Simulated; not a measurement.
# MoS: energy against volume

This session on MoS sets out to follow the energy without spin against volume.

Computed with an electronic-structure code (DFT r2SCAN+U, scalar-relativistic, plane waves, PAW, unless a step's input says otherwise).

6 further runs of the same task are left out: 6 that didn't finish. Runs told in other sessions of the task aren't counted.

## Step 1: The starting structure

The structure is cubic, space group Fm-3m (No. 225). Conventional cell: a = 5.468 Å, b = 5.468 Å, c = 5.468 Å, α = 90.00°, β = 90.00°, γ = 90.00°. Mo (site symmetry m-3m) is surrounded by 6 S at 2.73 Å. Around S (site symmetry m-3m) lie 6 Mo at 2.73 Å.

Structure file:

```cif
data_structure
_symmetry_space_group_name_H-M 'Fm-3m'
_symmetry_Int_Tables_number 225
_cell_length_a 5.4679
_cell_length_b 5.4679
_cell_length_c 5.4679
_cell_angle_alpha 90.000
_cell_angle_beta 90.000
_cell_angle_gamma 90.000
_cell_volume 163.48
loop_
_atom_site_label
_atom_site_type_symbol
_atom_site_symmetry_multiplicity
_atom_site_Wyckoff_symbol
_atom_site_fract_x
_atom_site_fract_y
_atom_site_fract_z
_atom_site_occupancy
Mo1 Mo 4 a 0.00000 0.00000 0.00000 1
S1 S 4 b 0.50000 0.00000 0.00000 1
```

This cell was relaxed beforehand with the same method: volume 20.43 Å³/atom, gap on the mesh none (metal), site moments up to 3.3 μB.

The structure is invented: a known structure type filled with these elements, not a reported compound.

## Step 2: V/V0 = 0.8, start: no spin polarisation

File input.yaml:

```yaml
crystal:
  lattice:
    - [0.0, 2.5379664848, 2.5379664848]
    - [2.5379664848, 0.0, 2.5379664848]
    - [2.5379664848, 2.5379664848, 0.0]
  atoms:
    - { symbol: Mo, position: [0.0, 0.0, 0.0] }
    - { symbol: S, position: [0.5, 0.5, 0.5] }
basis:
  ecutwfc: 500
kpoints:
  mp_grid: { grid: [14, 14, 14] }
hamiltonian:
  xc: r2scan
  hubbard: { sites: [{ species: Mo, l: d, u_eff: 4.38 }] }
scf:
  occupations: { method: gaussian, width: 0.1 }
output:
  forces: true
  stress: true
  eigenvalues: true
```

On the command line:

```
dft run input.yaml --threads 1 --pin off --max-ram 2560MiB --backend cpu --events-out ev --progress --plain --runs-dir out
```

Standard output, cut to the lines that bear on the results:

```text
Warning: RAYON_NUM_THREADS=1 ignored (pool sized by the plan → 1); use --threads N
Mo: projections on atomic orbitals take those of the free atom [Ar 3d10] 4s2 4p6 4d5 5s1, of charge +0.00 (hamiltonian.pseudopotentials.projection_atoms); the dataset's partial waves leave at most 6.0e-6 of an orbital's norm unspanned inside its sphere
S: projections on atomic orbitals take those of the free atom [Ne] 3s2 3p4, of charge +0.00 (hamiltonian.pseudopotentials.projection_atoms); the dataset's partial waves leave at most 1.6e-7 of an orbital's norm unspanned inside its sphere
[...]
Pseudopotentials: kind: paw
Pseudopotential: Mo, paw, valence charge 14, recommended cutoff 500 eV (meta_gga), Mo.paw
Pseudopotential: S, paw, valence charge 6, recommended cutoff 500 eV (meta_gga), S.paw
Functional definition: r2SCAN
[...]
Crystal: 2 atoms, lattice volume = 32.695 Å³
Basis set: ecut = 500 eV, 869 PW (Γ), exchange–correlation on 108×108×108 points (64 copies of the dense FFT grid, shifted against one another)
Bands: 14, of which v1, the nominal top of the filled ones, is band 10 counted from 1 (9 counted from 0)
Symmetry: 48 space group operations
Space group: Fm-3m (ITA 225), of the structure as read, at distance tolerance 3.2e-5 Å
k-points: 104 of 2744
[...]
SCF iter   1: F=—  HF=-5867.826805 eV  |F-HF|=—  |Δ(HF+E_count)|=         —  Δρ=5.67e-2  dr2=1.61e0  dr2_τ=1.01e-1  ethr=3.10e-3  ⟨swp⟩=5.1  Hψ=8379  notcnv=0
[...]
SCF iter  10: F=-5868.004513 eV  HF=-5868.004513 eV  |F-HF|=4.20e-10  |Δ(HF+E_count)|=   5.40e-7  Δρ=1.69e-6  dr2=6.21e-10  dr2_τ=1.11e-10  ethr=5.00e-10  ⟨swp⟩=5.3  Hψ=6101  notcnv=0
the search or the solves at the SCF's close seem to have found levels that the self-consistency loop had missed (the run counts 1). By its estimate they hold under 1e-12 electrons; where the run keeps them, the occupations were computed again with them
[...]
SCF converged after 10 iterations
Free energy (F): -5868.004513 eV
[...]
E sigma→0 (E₀):  -5867.996802 eV
Entropy (-TS):   -0.015422 eV (-7.711 meV/atom)
Fermi energy:    14.818022 eV
[...]
--- Forces (eV/Å), atoms counted from 1 ---
  atom   1  Mo    -0.00000000    -0.00000000     0.00000000
  atom   2  S      0.00000000    -0.00000000     0.00000000
[...]
--- Stress (GPa, compression-positive) ---
       -2.021430       0.000000       0.000000
        0.000000      -2.021430       0.000000
        0.000000       0.000000      -2.021430
  P = ⅓ Tr σ = -2.0214 GPa (-20.214 kbar)
--- Band table (eV; the first three rows and the last of 104) ---
  k-point 0: bands = ["-48.0371", "-21.3791", "-21.3791", "-21.3791", "-1.2396", "12.2391", "12.2391", "12.2391", "12.2601", "12.2601", "12.2601", "14.7739", "14.7739", "18.9098"]
[...]
Occupation matrices written to <dir>
```

Wall time 26 s (1 thread of Intel Xeon at 2.50GHz (Skylake/Cascade Lake), shared host); peak memory 0.48 GiB.

Read-out: -2933.9984 eV/atom at zero smearing, pressure -2.02 GPa and no gap on the mesh. The log warns that the count of filled bands differs between k-points.

## Step 3: V/V0 = 0.86, start: no spin polarisation

input.yaml: that of step 2 with these lines changed.

```diff
@@ -2,5 +2,5 @@
   lattice:
-    - [0.0, 2.5379664848, 2.5379664848]
-    - [2.5379664848, 0.0, 2.5379664848]
-    - [2.5379664848, 2.5379664848, 0.0]
+    - [0.0, 2.5998923779, 2.5998923779]
+    - [2.5998923779, 0.0, 2.5998923779]
+    - [2.5998923779, 2.5998923779, 0.0]
   atoms:
```

On the command line:

```
dft run input.yaml --threads 1 --pin off --max-ram 2560MiB --backend cpu --events-out ev --progress --plain --runs-dir out
```

Standard output, cut to the lines that bear on the results:

```text
Warning: RAYON_NUM_THREADS=1 ignored (pool sized by the plan → 1); use --threads N
Mo: projections on atomic orbitals take those of the free atom [Ar 3d10] 4s2 4p6 4d5 5s1, of charge +0.00 (hamiltonian.pseudopotentials.projection_atoms); the dataset's partial waves leave at most 6.0e-6 of an orbital's norm unspanned inside its sphere
S: projections on atomic orbitals take those of the free atom [Ne] 3s2 3p4, of charge +0.00 (hamiltonian.pseudopotentials.projection_atoms); the dataset's partial waves leave at most 1.6e-7 of an orbital's norm unspanned inside its sphere
[...]
[... 4 set-up lines as earlier in the session ...]
[...]
Crystal: 2 atoms, lattice volume = 35.148 Å³
[...]
SCF iter   9: F=-5867.912512 eV  HF=-5867.912512 eV  |F-HF|=3.05e-10  |Δ(HF+E_count)|=   7.54e-8  Δρ=3.45e-6  dr2=3.78e-9  dr2_τ=1.82e-10  ethr=5.00e-10  ⟨swp⟩=4.8  Hψ=5507  notcnv=0
[...]
SCF converged after 9 iterations
Free energy (F): -5867.912512 eV
[...]
E sigma→0 (E₀):  -5867.903144 eV
Entropy (-TS):   -0.018736 eV (-9.368 meV/atom)
Fermi energy:    13.378420 eV
[...]
--- Forces (eV/Å), atoms counted from 1 ---
  atom   1  Mo    -0.00000000     0.00000000     0.00000000
  atom   2  S      0.00000000    -0.00000000     0.00000000
[...]
--- Stress (GPa, compression-positive) ---
       -9.556268       0.000000       0.000000
       -0.000000      -9.556268      -0.000000
        0.000000       0.000000      -9.556268
  P = ⅓ Tr σ = -9.5563 GPa (-95.563 kbar)
--- Band table (eV; the first three rows and the last of 104) ---
  k-point 0: bands = ["-49.4279", "-22.7592", "-22.7592", "-22.7592", "-2.0801", "11.0080", "11.0080", "11.0080", "11.1271", "11.1271", "11.1271", "13.7662", "13.7662", "16.9727"]
[...]
Occupation matrices written to <dir>
```

Wall time 24 s (1 thread of Intel Xeon at 2.50GHz (Skylake/Cascade Lake), shared host); peak memory 0.49 GiB.

Read-out: -2933.9516 eV/atom at zero smearing, pressure -9.56 GPa and no gap on the mesh. The log warns that the count of filled bands differs between k-points.

## Step 4: V/V0 = 0.92, start: no spin polarisation

input.yaml: that of step 3 with these lines changed.

```diff
@@ -2,5 +2,5 @@
   lattice:
-    - [0.0, 2.5998923779, 2.5998923779]
-    - [2.5998923779, 0.0, 2.5998923779]
-    - [2.5998923779, 2.5998923779, 0.0]
+    - [0.0, 2.6590009725, 2.6590009725]
+    - [2.6590009725, 0.0, 2.6590009725]
+    - [2.6590009725, 2.6590009725, 0.0]
   atoms:
```

On the command line:

```
dft run input.yaml --threads 1 --pin off --max-ram 2560MiB --backend cpu --events-out ev --progress --plain --runs-dir out
```

Standard output, cut to the lines that bear on the results:

```text
Warning: RAYON_NUM_THREADS=1 ignored (pool sized by the plan → 1); use --threads N
Mo: projections on atomic orbitals take those of the free atom [Ar 3d10] 4s2 4p6 4d5 5s1, of charge +0.00 (hamiltonian.pseudopotentials.projection_atoms); the dataset's partial waves leave at most 6.0e-6 of an orbital's norm unspanned inside its sphere
S: projections on atomic orbitals take those of the free atom [Ne] 3s2 3p4, of charge +0.00 (hamiltonian.pseudopotentials.projection_atoms); the dataset's partial waves leave at most 1.6e-7 of an orbital's norm unspanned inside its sphere
[...]
[... 4 set-up lines as earlier in the session ...]
[...]
Crystal: 2 atoms, lattice volume = 37.600 Å³
[...]
SCF iter   8: F=-5867.725144 eV  HF=-5867.725144 eV  |F-HF|=7.77e-8  |Δ(HF+E_count)|=   2.21e-6  Δρ=1.74e-5  dr2=6.41e-8  dr2_τ=5.99e-9  ethr=5.00e-10  ⟨swp⟩=4.3  Hψ=7263  notcnv=0
[...]
SCF converged after 8 iterations
Free energy (F): -5867.725144 eV
[...]
E sigma→0 (E₀):  -5867.713822 eV
Entropy (-TS):   -0.022645 eV (-11.322 meV/atom)
Fermi energy:    12.111429 eV
[...]
--- Forces (eV/Å), atoms counted from 1 ---
  atom   1  Mo    -0.00000000    -0.00000000     0.00000000
  atom   2  S      0.00000000    -0.00000000     0.00000000
[...]
--- Stress (GPa, compression-positive) ---
      -14.565015      -0.000000       0.000000
       -0.000000     -14.565015      -0.000000
       -0.000000       0.000000     -14.565015
  P = ⅓ Tr σ = -14.5650 GPa (-145.650 kbar)
--- Band table (eV; the first three rows and the last of 104) ---
  k-point 0: bands = ["-50.6515", "-23.9740", "-23.9740", "-23.9740", "-2.8142", "9.9377", "9.9377", "9.9377", "10.1217", "10.1217", "10.1217", "12.8594", "12.8594", "15.2938"]
[...]
Occupation matrices written to <dir>
```

It took 24 s on 1 thread of Intel Xeon at 2.50GHz (Skylake/Cascade Lake), shared host; peak memory 0.53 GiB.

This run gives -2933.8569 eV/atom at zero smearing, pressure -14.57 GPa and no gap on the mesh. The log warns that the count of filled bands differs between k-points.

## Step 5: V/V0 = 0.96, start: no spin polarisation

input.yaml: that of step 4 with these lines changed.

```diff
@@ -2,5 +2,5 @@
   lattice:
-    - [0.0, 2.6590009725, 2.6590009725]
-    - [2.6590009725, 0.0, 2.6590009725]
-    - [2.6590009725, 2.6590009725, 0.0]
+    - [0.0, 2.6969918334, 2.6969918334]
+    - [2.6969918334, 0.0, 2.6969918334]
+    - [2.6969918334, 2.6969918334, 0.0]
   atoms:
```

On the command line:

```
dft run input.yaml --threads 1 --pin off --max-ram 2560MiB --backend cpu --events-out ev --progress --plain --runs-dir out
```

Standard output, cut to the lines that bear on the results:

```text
Warning: RAYON_NUM_THREADS=1 ignored (pool sized by the plan → 1); use --threads N
Mo: projections on atomic orbitals take those of the free atom [Ar 3d10] 4s2 4p6 4d5 5s1, of charge +0.00 (hamiltonian.pseudopotentials.projection_atoms); the dataset's partial waves leave at most 6.0e-6 of an orbital's norm unspanned inside its sphere
S: projections on atomic orbitals take those of the free atom [Ne] 3s2 3p4, of charge +0.00 (hamiltonian.pseudopotentials.projection_atoms); the dataset's partial waves leave at most 1.6e-7 of an orbital's norm unspanned inside its sphere
[...]
[... 4 set-up lines as earlier in the session ...]
[...]
Crystal: 2 atoms, lattice volume = 39.235 Å³
[...]
SCF iter   8: F=-5867.564227 eV  HF=-5867.564227 eV  |F-HF|=5.00e-8  |Δ(HF+E_count)|=   4.81e-7  Δρ=1.64e-5  dr2=5.62e-8  dr2_τ=6.58e-9  ethr=5.00e-10  ⟨swp⟩=4.3  Hψ=7202  notcnv=0
[...]
SCF converged after 8 iterations
Free energy (F): -5867.564227 eV
[...]
E sigma→0 (E₀):  -5867.551457 eV
Entropy (-TS):   -0.025541 eV (-12.770 meV/atom)
Fermi energy:    11.347521 eV
[...]
--- Forces (eV/Å), atoms counted from 1 ---
  atom   1  Mo    -0.00000000     0.00000000     0.00000000
  atom   2  S      0.00000000    -0.00000000    -0.00000000
[...]
--- Stress (GPa, compression-positive) ---
      -16.859648       0.000000      -0.000000
        0.000000     -16.859648      -0.000000
       -0.000000       0.000000     -16.859648
  P = ⅓ Tr σ = -16.8596 GPa (-168.596 kbar)
--- Band table (eV; the first three rows and the last of 104) ---
  k-point 0: bands = ["-51.3880", "-24.7057", "-24.7057", "-24.7057", "-3.2550", "9.2990", "9.2990", "9.2990", "9.5102", "9.5102", "9.5102", "12.3059", "12.3059", "14.2955"]
[...]
Occupation matrices written to <dir>
```

Run time: 23 s. Hardware: 1 thread of Intel Xeon at 2.50GHz (Skylake/Cascade Lake), shared host; peak memory 0.53 GiB.

Read-out: -2933.7757 eV/atom at zero smearing, pressure -16.86 GPa and no gap on the mesh. The log warns that the count of filled bands differs between k-points.

(Part 1 of 2 ends here.)
